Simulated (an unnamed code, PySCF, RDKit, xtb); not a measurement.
# Isomers of C5H7NS, a sample narrowed down

A sample of isomers of C5H7NS is drawn. Aim: find which of them has the lowest free energy at 298.15 K, then its properties. The sample is small against all isomers, and the most stable one of this formula need not be in it.

The funnel: GFN2-xTB relaxations, single points with a density functional, relaxations at PBE0-D3(BJ)/def2-SVP, harmonic vibrations (at GFN2-xTB), and a last energy at a higher level. All values are calculated.

### Step 1. Drawing up candidates

Isomers were taken from a list of plausible structures; this is a sample, not all of them. That gives 14 candidates.

```tsv
label	SMILES	spin
c101	C=C/C=C/C(N)=S	singlet
c118	CCc1cnsc1	singlet
c218	N#CCC1CSC1	singlet
c220	C[C@@H](C#N)[C@@H]1CS1	singlet
c339	N=CC1=CCCS1	singlet
c425	CS/C=C1\C=NC1	singlet
c441	C=CSCCC#N	singlet
c445	C=C(C#N)SCC	singlet
c598	NCC1=CCC1=S	singlet
c774	C#CCCC(N)=S	singlet
c806	CCC(=S)CC#N	singlet
c817	N#CCC[C@@H]1CS1	singlet
c890	CC(=S)C1=C[C@@H]1N	singlet
c964	C=CCC(=S)C=N	singlet
```

Candidates are built by distance geometry, with a force field where one applies, in up to four conformers (letters a to d).

### Step 2. First filter: tight binding

All 32 starts are relaxed the same way. One of them, c806b (taken from a list of plausible isomers, embedded by distance geometry and MMFF94), in full:

Input file start.xyz:

```xyz
14
c806b
C     -0.862944     0.055266    -1.900117
C      0.656468    -0.081114    -1.740940
C      1.179454     0.654271    -0.483135
C      1.334049    -0.104198     0.807741
C      0.062171    -0.435906     1.410066
N     -0.975573    -0.674421     1.911982
S      1.518288     2.291760    -0.564627
H     -1.140648     1.091256    -2.063531
H     -1.354277    -0.368167    -1.051707
H     -1.147345    -0.470072    -2.815792
H      0.898940    -1.155978    -1.609285
H      1.189296     0.288290    -2.607294
H      1.903159    -1.027325     0.579711
H      2.008737     0.457409     1.465149
```

On the command line:

```console
$ xtb start.xyz --gfn 2 --opt
```

Log, cut to the lines that bear on the results:

```text
* xtb version 6.7.1
[...]
          :  # basis functions                  41          :
[...]
          :  # electrons                        38          :
[...]
          :  Hamiltonian                  GFN2-xTB          :
[...]
          :  net charge                          0          :
          :  unpaired electrons                  0          :
[...]
   *** convergence criteria satisfied after 12 iterations ***
[...]
   *** GEOMETRY OPTIMIZATION CONVERGED AFTER 21 ITERATIONS ***
[...]
   *** convergence criteria satisfied after 3 iterations ***
[...]
         ::                     SUMMARY                     ::
         :::::::::::::::::::::::::::::::::::::::::::::::::::::
         :: total energy             -20.379713978002 Eh    ::
         :: gradient norm              0.000865655671 Eh/a0 ::
         :: HOMO-LUMO gap              1.578650277124 eV    ::
         ::.................................................::
         :: SCC energy               -20.699002799573 Eh    ::
         :: -> isotropic ES            0.014547108712 Eh    ::
         :: -> anisotropic ES          0.001394013347 Eh    ::
         :: -> anisotropic XC          0.025778483601 Eh    ::
         :: -> dispersion             -0.010465638824 Eh    ::
         :: repulsion energy           0.319288821572 Eh    ::
         :: add. restraining           0.000000000000 Eh    ::
         :: total charge               0.000000000000 e     ::
         :::::::::::::::::::::::::::::::::::::::::::::::::::::
[...]
        19        2.0000           -0.3727007             -10.1417 (HOMO)
        20                         -0.3146864              -8.5631 (LUMO)
[...]
          | TOTAL ENERGY              -20.379713978002 Eh   |
          | GRADIENT NORM               0.000865655671 Eh/α |
          | HOMO-LUMO GAP               1.578650277124 eV   |
           -------------------------------------------------
[...]
```

### Step 3. What the search left

32 of the 32 relaxations converged. 32 distinct structures remain, the lowest 22 here:

```tsv
label	start	SMILES after	spin	energy (kcal/mol)
c118a	drawn	CCc1cnsc1	singlet	0.0
c339b	drawn	N=CC1=CCCS1	singlet	25.6
c339a	drawn	N=CC1=CCCS1	singlet	26.3
c218a	drawn	N#CCC1CSC1	singlet	27.2
c218b	drawn	N#CCC1CSC1	singlet	27.2
c817a	drawn	N#CCC[C@@H]1CS1	singlet	28.4
c220a	drawn	C[C@@H](C#N)[C@@H]1CS1	singlet	28.7
c817b	drawn	N#CCC[C@@H]1CS1	singlet	28.8
c817c	drawn	N#CCC[C@@H]1CS1	singlet	28.9
c817d	drawn	N#CCC[C@@H]1CS1	singlet	30.4
c220b	drawn	C[C@@H](C#N)[C@@H]1CS1	singlet	30.9
c101b	drawn	C=C/C=C/C(N)=S	singlet	31.4
c806b	drawn	CCC(=S)CC#N	singlet	31.5
c806a	drawn	CCC(=S)CC#N	singlet	31.5
c101a	drawn	C=C/C=C/C(N)=S	singlet	32.5
c445a	drawn	C=C(C#N)SCC	singlet	40.4
c774a	drawn	C#CCCC(N)=S	singlet	42.2
c774b	drawn	C#CCCC(N)=S	singlet	43.7
c441a	drawn	C=CSCCC#N	singlet	43.8
c441c	drawn	C=CSCCC#N	singlet	44.1
c774c	drawn	C#CCCC(N)=S	singlet	44.3
c441d	drawn	C=CSCCC#N	singlet	45.1
```

### Step 4. Second filter: single points

A choice of the minima (the low ones first, few conformers of a pattern, up to a cap) and the lowest that fell apart get a single point at r2SCAN-D4/def2-SVP on the tight-binding geometry, and one at HF/STO-3G for comparison. The lowest singlets are also tried as triplets at the same geometry (label ending in t). The first, c118a:

Input file input.yaml:

```yaml
crystal:
  periodic: [false, false, false]
  atoms:
    - {symbol: C, position_ang: [-1.446331, -0.070833, 1.170679]}
    - {symbol: C, position_ang: [-0.408214, 0.642494, 0.302465]}
    - {symbol: C, position_ang: [-0.063072, -0.183906, -0.893781]}
    - {symbol: C, position_ang: [-0.768157, -0.172493, -2.120695]}
    - {symbol: C, position_ang: [0.943254, -1.106800, -0.972335]}
    - {symbol: N, position_ang: [-0.346501, -0.994068, -3.041950]}
    - {symbol: S, position_ang: [0.932069, -1.856151, -2.513039]}
    - {symbol: H, position_ang: [-2.352863, -0.259997, 0.600305]}
    - {symbol: H, position_ang: [-1.700126, 0.539003, 2.034535]}
    - {symbol: H, position_ang: [-1.056145, -1.023846, 1.521058]}
    - {symbol: H, position_ang: [-0.809155, 1.603136, -0.027505]}
    - {symbol: H, position_ang: [0.491908, 0.829903, 0.890755]}
    - {symbol: H, position_ang: [-1.610156, 0.461486, -2.340833]}
    - {symbol: H, position_ang: [1.669493, -1.375596, -0.232499]}
basis:
  gaussian:
    orbitals: def2-SVP
hamiltonian:
  xc: r2scan
  dispersion: d4
scf:
  lower_state_search: "off"
```

On the command line:

```console
$ dft run input.yaml --threads 4 --pin off --max-ram 7830MiB --events-out events.jsonl --progress --plain --runs-dir runs
```

Log, cut to the lines that bear on the results:

```text
Warning: RAYON_NUM_THREADS=4 ignored (pool sized by the plan → 4); use --threads N
Functional definition: r2SCAN
  name "r2SCAN"
[...]
1573 factors; their error is unknown
[...]
mean field -17610.93364576 eV, -647.1898743621 hartree, gradient 2.0e-6 eV, S^2 0.000000; 0 other end points of the search recorded, 0 dependent functions left out
reference -17610.93365568 eV, -647.1898747265 hartree; 30, 30 occupied and 107, 107 virtual orbitals, 1573 factors
Total energy: -17611.03230401 eV, -647.1934999860 hartree
Checks for a lower state left out: stability, starts, cluster_reference, orbital_swaps, neighbouring_geometries, increment
```

Run time: 2 s. Hardware: 4 threads of Arm Neoverse V1, shared host; peak memory 0.18 GiB.

Relative energies in kcal/mol, each column from its lowest structure that stays in one piece:

```tsv
label	SMILES	spin	GFN2-xTB	HF/STO-3G	r2SCAN-D4/def2-SVP
c118a	CCc1cnsc1	singlet	0.0	3.2	0.0
c817a	N#CCC[C@@H]1CS1	singlet	28.4	16.0	16.3
c817b	N#CCC[C@@H]1CS1	singlet	28.8	15.7	16.7
c339a	N=CC1=CCCS1	singlet	26.3	23.3	16.8
c220a	C[C@@H](C#N)[C@@H]1CS1	singlet	28.7	15.6	16.9
c339b	N=CC1=CCCS1	singlet	25.6	22.8	17.8
c218b	N#CCC1CSC1	singlet	27.2	0.7	20.8
c218a	N#CCC1CSC1	singlet	27.2	0.0	21.3
c118at	CCc1cnsc1	triplet	–	–	92.9
c817at	N#CCC[C@@H]1CS1	triplet	–	–	124.3
```


### Step 5. Refinement at PBE0-D3(BJ)/def2-SVP

4 candidates are relaxed at PBE0-D3(BJ)/def2-SVP (chosen among the lowest in one piece, one conformer a pattern). The first, c118a:

input.yaml, as its differences from that of step 4:

```diff
@@ -18,8 +18,5 @@
 basis:
-  gaussian:
-    orbitals: def2-SVP
-hamiltonian:
-  xc: r2scan
-  dispersion: d4
-scf:
-  lower_state_search: "off"
+  gaussian: {orbitals: def2-SVP}
+hamiltonian: {xc: {name: PBE0}, dispersion: d3bj}
+relax: {f_tol: 0.006}
+scf: {lower_state_search: off}
```

On the command line:

```console
$ dft run input.yaml --threads 4 --pin off --max-ram 7830MiB --events-out events.jsonl --progress --plain --runs-dir runs
```

Log, cut to the lines that bear on the results:

```text
Warning: RAYON_NUM_THREADS=4 ignored (pool sized by the plan → 4); use --threads N
[...]
Functional definition: PBE0
  name "PBE0"
[...]
1558 factors; integrals over basis functions are off by at most 2.4e-4 eV
[...]
mean field -17603.93798487 eV, -646.9327885664 hartree, gradient 5.8e-6 eV, S^2 0.000000; 0 other end points of the search recorded, 0 dependent functions left out
[...]
Atom 10 at    -0.661638     1.609844     0.019462 Å, force     0.000907    -0.002921     0.000878 eV/Å
Atom 11 at     0.521739     0.702789     0.957048 Å, force    -0.002232    -0.000299    -0.001793 eV/Å
Atom 12 at    -1.719613     0.340138    -2.247146 Å, force     0.001384    -0.002799     0.000002 eV/Å
Atom 13 at     1.825092    -1.271693    -0.303080 Å, force    -0.001408     0.001337    -0.000228 eV/Å
Dipole moment:     0.103738     0.167941     0.550500 e Å
Checks for a lower state left out: stability, starts, cluster_reference, orbital_swaps, neighbouring_geometries, increment
```

It took 26 s on 4 threads of Arm Neoverse V1, shared host; peak memory 0.35 GiB.

Energy change by step (eV): 0.0000, -0.0522, -0.0592, -0.0601, -0.0607, -0.0611, -0.0615, -0.0618, -0.0620, -0.0622, -0.0622, -0.0622, -0.0622.

After the run. Bond lengths: C1–C2 1.526 Å, C2–C3 1.500 Å, C3–C4 1.430 Å, C3–C5 1.375 Å, C4–N6 1.311 Å, C5–S7 1.709 Å, N6–S7 1.656 Å, C1–H8 1.101 Å, C1–H9 1.101 Å, C1–H10 1.101 Å, C2–H11 1.103 Å, C2–H12 1.101 Å, C4–H13 1.096 Å, C5–H14 1.091 Å. Some angles: C1–C2–C3 113.0°, C2–C3–C4 124.8°, C2–C3–C5 126.4°, C4–C3–C5 108.7°, C3–C4–N6 117.5°, C3–C5–S7 109.7°, C4–N6–S7 109.1°, C5–S7–N6 94.9°, C1–C2–H11 109.5°, C1–C2–H12 109.8°.

### Step 6. After refinement

```tsv
label	spin	r2SCAN-D4/def2-SVP (kcal/mol)	PBE0-D3(BJ)/def2-SVP, relaxed (kcal/mol)	time
c118a	singlet	0.0	0.0	26 s
c817a	singlet	16.3	14.7	14 s
c339a	singlet	16.8	15.1	20 s
c220a	singlet	16.9	15.6	14 s
```

c118a: Bond lengths: C1–C2 1.526 Å, C2–C3 1.500 Å, C3–C4 1.430 Å, C3–C5 1.375 Å, C4–N6 1.311 Å, C5–S7 1.709 Å, N6–S7 1.656 Å, C1–H8 1.101 Å, C1–H9 1.101 Å, C1–H10 1.101 Å, C2–H11 1.103 Å, C2–H12 1.101 Å, C4–H13 1.096 Å, C5–H14 1.091 Å. Some angles: C1–C2–C3 113.0°, C2–C3–C4 124.8°, C2–C3–C5 126.4°, C4–C3–C5 108.7°, C3–C4–N6 117.5°, C3–C5–S7 109.7°, C4–N6–S7 109.1°, C5–S7–N6 94.9°, C1–C2–H11 109.5°, C1–C2–H12 109.8°.

c817a: Bond lengths: C1–C2 1.459 Å, C2–C3 1.530 Å, C3–C4 1.506 Å, C4–C5 1.478 Å, C1–N6 1.157 Å, C4–S7 1.819 Å, C5–S7 1.812 Å, C2–H8 1.103 Å, C2–H9 1.101 Å, C3–H10 1.104 Å, C3–H11 1.101 Å, C4–H12 1.097 Å, C5–H13 1.095 Å, C5–H14 1.096 Å. Some angles: C1–C2–C3 112.9°, C2–C1–N6 178.3°, C2–C3–C4 113.1°, C3–C4–C5 120.2°, C3–C4–S7 117.4°, C5–C4–S7 65.7°, C4–C5–S7 66.2°, C4–S7–C5 48.0°, C1–C2–H8 108.4°, C1–C2–H9 108.2°.

c339a: Bond lengths: C1–C2 1.469 Å, C2–C3 1.345 Å, C3–C4 1.498 Å, C4–C5 1.530 Å, C1–N6 1.271 Å, C2–S7 1.773 Å, C5–S7 1.831 Å, N6–H8 1.023 Å, C1–H9 1.107 Å, C3–H10 1.092 Å, C4–H11 1.102 Å, C4–H12 1.108 Å, C5–H13 1.098 Å, C5–H14 1.102 Å. Some angles: C1–C2–C3 126.5°, C1–C2–S7 119.3°, C3–C2–S7 114.2°, C2–C1–N6 121.5°, C2–C3–C4 114.4°, C3–C4–C5 106.5°, C4–C5–S7 106.7°, C2–S7–C5 90.0°, C2–C1–H9 115.0°, N6–C1–H9 123.4°.

c220a: Bond lengths: C1–C2 1.528 Å, C2–C3 1.466 Å, C2–C4 1.520 Å, C4–C5 1.478 Å, C3–N6 1.157 Å, C4–S7 1.809 Å, C5–S7 1.813 Å, C1–H8 1.099 Å, C1–H9 1.099 Å, C1–H10 1.100 Å, C2–H11 1.104 Å, C4–H12 1.097 Å, C5–H13 1.094 Å, C5–H14 1.096 Å. Some angles: C1–C2–C3 111.5°, C1–C2–C4 112.5°, C3–C2–C4 109.1°, C2–C3–N6 179.0°, C2–C4–C5 120.0°, C2–C4–S7 117.0°, C5–C4–S7 66.1°, C4–C5–S7 65.8°, C4–S7–C5 48.2°, C1–C2–H11 109.0°.

### Step 7. Are they minima? Harmonic frequencies

The lowest few in one piece go on as finalists (c220a drops out). In this search the thermal terms come from GFN2-xTB at its own nearest minimum. The first, c118a:

Input file start.xyz:

```xyz
14
c118a
C     -1.506652    -0.025296     1.153232
C     -0.377444     0.590675     0.331291
C     -0.033562    -0.212959    -0.887195
C     -0.809578    -0.248510    -2.087462
C      1.037418    -1.063795    -1.028164
N     -0.392601    -1.030260    -3.054063
S      0.993436    -1.796818    -2.571890
H     -2.425714    -0.126961     0.555510
H     -1.742566     0.595392     2.031020
H     -1.232314    -1.030215     1.508596
H     -0.661638     1.609844     0.019462
H      0.521739     0.702789     0.957048
H     -1.719613     0.340138    -2.247146
H      1.825092    -1.271693    -0.303080
```

On the command line:

```console
$ xtb start.xyz --gfn 2 --ohess tight
```

Log, cut to the lines that bear on the results:

```text
[...]
         ::                     SUMMARY                     ::
         :::::::::::::::::::::::::::::::::::::::::::::::::::::
         :: total energy             -20.429910831766 Eh    ::
         :: gradient norm              0.000222221772 Eh/a0 ::
         :: HOMO-LUMO gap              3.744569649797 eV    ::
         ::.................................................::
         :: SCC energy               -20.709842339029 Eh    ::
         :: -> isotropic ES            0.008563655563 Eh    ::
         :: -> anisotropic ES          0.002528228006 Eh    ::
         :: -> anisotropic XC          0.014147643292 Eh    ::
         :: -> dispersion             -0.010673703540 Eh    ::
         :: repulsion energy           0.279931507264 Eh    ::
         :: add. restraining           0.000000000000 Eh    ::
         :: total charge              -0.000000000000 e     ::
         :::::::::::::::::::::::::::::::::::::::::::::::::::::
[...]
          | TOTAL ENERGY              -20.429910831766 Eh   |
          | TOTAL ENTHALPY            -20.312529759485 Eh   |
          | TOTAL FREE ENERGY         -20.352052545774 Eh   |
          | GRADIENT NORM               0.000222188612 Eh/α |
[...]
```

### Step 8. Thermal terms of the finalists

As xtb prints them, at 298.15 K, with its own treatment of low modes:

```tsv
label	SMILES	spin	lowest mode (cm⁻¹)	zero-point (kcal/mol)	G − E (kcal/mol)
c118a	CCc1cnsc1	singlet	43	68.7	48.9
c817a	N#CCC[C@@H]1CS1	singlet	47	67.9	47.5
c339a	N=CC1=CCCS1	singlet	70	67.9	47.8
```

### Step 9. Last filter: a higher level

Single points at CCSD(T)/def2-SVP + MP2/def2-TZVPP - MP2/def2-SVP on the refined geometries decide the order.

c118a, CCSD(T)/def2-SVP:

Input file input.yaml:

```yaml
crystal:
  periodic: [false, false, false]
  atoms:
    - symbol: C
      position_ang: [-1.506652, -0.025296, 1.153232]
    - symbol: C
      position_ang: [-0.377444, 0.590675, 0.331291]
    - symbol: C
      position_ang: [-0.033562, -0.212959, -0.887195]
    - symbol: C
      position_ang: [-0.809578, -0.248510, -2.087462]
    - symbol: C
      position_ang: [1.037418, -1.063795, -1.028164]
    - symbol: N
      position_ang: [-0.392601, -1.030260, -3.054063]
    - symbol: S
      position_ang: [0.993436, -1.796818, -2.571890]
    - symbol: H
      position_ang: [-2.425714, -0.126961, 0.555510]
    - symbol: H
      position_ang: [-1.742566, 0.595392, 2.031020]
    - symbol: H
      position_ang: [-1.232314, -1.030215, 1.508596]
    - symbol: H
      position_ang: [-0.661638, 1.609844, 0.019462]
    - symbol: H
      position_ang: [0.521739, 0.702789, 0.957048]
    - symbol: H
      position_ang: [-1.719613, 0.340138, -2.247146]
    - symbol: H
      position_ang: [1.825092, -1.271693, -0.303080]
basis:
  gaussian:
    orbitals: def2-SVP
correlation:
  method: ccsd_t
  frozen_orbitals: {"N": 1, C: 1, H: 0, S: 5}
```

On the command line:

```console
$ dft run input.yaml --threads 4 --pin off --max-ram 7830MiB --events-out events.jsonl --progress --plain --runs-dir runs
```

Log, cut to the lines that bear on the results:

```text
Warning: RAYON_NUM_THREADS=4 ignored (pool sized by the plan → 4); use --threads N
Functional definition: HF
  name "HF"
[...]
1397 factors; integrals over basis functions are off by at most 1.4e-3 eV
[...]
mean field -17552.86275912 eV, -645.0558086400 hartree, gradient 2.5e-6 eV, S^2 0.000000; 0 other end points of the search recorded, 0 dependent functions left out; unrestricted orbitals would lower it
11 core orbitals not correlated: weight in the atoms' cores, before any rotation towards them, 1.000 or more for the frozen orbitals, at most 0.000 for the correlated occupied ones
reference -17552.86275912 eV, -645.0558086400 hartree; 19, 19 occupied and 107, 107 virtual orbitals, 1397 factors
second order -26.55996243 eV of doubles, -0.00000000 eV of singles
cycle   1  -26.94588951 eV  change   -3.9e-1 eV  update   1.3e-1
[...]
cycle  10  -27.91914306 eV  change    2.9e-5 eV  update   2.3e-5
perturbative correction -1.15550754 eV, -0.0424641190 hartree
Total energy: -17581.93740973 eV, -646.1242823424 hartree
```

Run time: 20 s. Hardware: 4 threads of Arm Neoverse V1, shared host; peak memory 1.1 GiB.

### Step 10. c118a at MP2/def2-TZVPP

Input file input.yaml:

```yaml
basis:
  gaussian: {orbitals: def2-TZVPP}
crystal:
  periodic: [false, false, false]
  atoms:
    - {symbol: C, position_ang: [-1.506652, -0.025296, 1.153232]}
    - {symbol: C, position_ang: [-0.377444, 0.590675, 0.331291]}
    - {symbol: C, position_ang: [-0.033562, -0.212959, -0.887195]}
    - {symbol: C, position_ang: [-0.809578, -0.248510, -2.087462]}
    - {symbol: C, position_ang: [1.037418, -1.063795, -1.028164]}
    - {symbol: "N", position_ang: [-0.392601, -1.030260, -3.054063]}
    - {symbol: S, position_ang: [0.993436, -1.796818, -2.571890]}
    - {symbol: H, position_ang: [-2.425714, -0.126961, 0.555510]}
    - {symbol: H, position_ang: [-1.742566, 0.595392, 2.031020]}
    - {symbol: H, position_ang: [-1.232314, -1.030215, 1.508596]}
    - {symbol: H, position_ang: [-0.661638, 1.609844, 0.019462]}
    - {symbol: H, position_ang: [0.521739, 0.702789, 0.957048]}
    - {symbol: H, position_ang: [-1.719613, 0.340138, -2.247146]}
    - {symbol: H, position_ang: [1.825092, -1.271693, -0.303080]}
correlation: {method: mp2, frozen_orbitals: {"N": 1, C: 1, H: 0, S: 5}}
```

On the command line:

```console
$ dft run input.yaml --threads 4 --pin off --max-ram 7830MiB --events-out events.jsonl --progress --plain --runs-dir runs
```

Log, cut to the lines that bear on the results:

```text
Warning: RAYON_NUM_THREADS=4 ignored (pool sized by the plan → 4); use --threads N
[... 2 set-up lines as earlier in the session ...]
[...]
1941 factors; integrals over basis functions are off by at most 8.8e-4 eV
[...]
mean field -17564.34976979 eV, -645.4779484959 hartree, gradient 2.5e-6 eV, S^2 0.000000; 0 other end points of the search recorded, 0 dependent functions left out; unrestricted orbitals would lower it
11 core orbitals not correlated: weight in the atoms' cores, before any rotation towards them, 1.000 or more for the frozen orbitals, at most 0.000 for the correlated occupied ones
reference -17564.34976979 eV, -645.4779484959 hartree; 19, 19 occupied and 296, 296 virtual orbitals, 1941 factors
second order -32.65916143 eV of doubles, -0.00000000 eV of singles
Total energy: -17597.00893122 eV, -646.6781505413 hartree
```

It took 8.7 s on 4 threads of Arm Neoverse V1, shared host; peak memory 1.1 GiB.

### Step 11. c817a at CCSD(T)/def2-SVP

Input file input.yaml:

```yaml
basis:
  gaussian: {orbitals: def2-SVP}
crystal:
  periodic: [false, false, false]
  atoms:
    - {symbol: C, position_ang: [-2.198861, 1.357536, -0.748363]}
    - {symbol: C, position_ang: [-0.740607, 1.390620, -0.749573]}
    - {symbol: C, position_ang: [-0.119752, 0.274771, 0.092450]}
    - {symbol: C, position_ang: [-0.475381, -1.103591, -0.399379]}
    - {symbol: C, position_ang: [0.459223, -2.229476, -0.192960]}
    - {symbol: N, position_ang: [-3.354728, 1.303143, -0.728042]}
    - {symbol: S, position_ang: [0.340076, -1.686710, -1.917390]}
    - {symbol: H, position_ang: [-0.390333, 1.301673, -1.791563]}
    - {symbol: H, position_ang: [-0.417901, 2.377616, -0.382668]}
    - {symbol: H, position_ang: [-0.445806, 0.376954, 1.142153]}
    - {symbol: H, position_ang: [0.974259, 0.395829, 0.071715]}
    - {symbol: H, position_ang: [-1.545915, -1.342132, -0.362722]}
    - {symbol: H, position_ang: [0.044877, -3.220064, 0.020149]}
    - {symbol: H, position_ang: [1.412979, -2.019682, 0.304150]}
correlation: {method: ccsd_t, frozen_orbitals: {"N": 1, C: 1, H: 0, S: 5}}
magnetization: {spin_polarized: false, initial_magnetization: 0}
```

On the command line:

```console
$ dft run input.yaml --threads 4 --pin off --max-ram 7830MiB --events-out events.jsonl --progress --plain --runs-dir runs
```

Log, cut to the lines that bear on the results:

```text
Warning: RAYON_NUM_THREADS=4 ignored (pool sized by the plan → 4); use --threads N
[... 2 set-up lines as earlier in the session ...]
[...]
1399 factors; integrals over basis functions are off by at most 1.2e-3 eV
[...]
mean field -17552.82230554 eV, -645.0543219981 hartree, gradient 2.9e-6 eV, S^2 0.000000; 0 other end points of the search recorded, 0 dependent functions left out
11 core orbitals not correlated: weight in the atoms' cores, before any rotation towards them, 1.000 or more for the frozen orbitals, at most 0.000 for the correlated occupied ones
reference -17552.82230554 eV, -645.0543219981 hartree; 19, 19 occupied and 107, 107 virtual orbitals, 1399 factors
second order -26.24310275 eV of doubles, -0.00000000 eV of singles
cycle   1  -26.79561117 eV  change   -5.5e-1 eV  update   1.2e-1
[...]
cycle   9  -27.74813735 eV  change   -2.6e-7 eV  update   1.3e-5
perturbative correction -1.05084584 eV, -0.0386178724 hartree
Total energy: -17581.62128873 eV, -646.1126651097 hartree
```

Run time: 20 s. Hardware: 4 threads of Arm Neoverse V1, shared host; peak memory 1.1 GiB.

For c118a, c339a the log finds that unrestricted Hartree-Fock orbitals lie lower, a sign to watch the closed-shell reference there.

(Continued in part 2 of 2.)
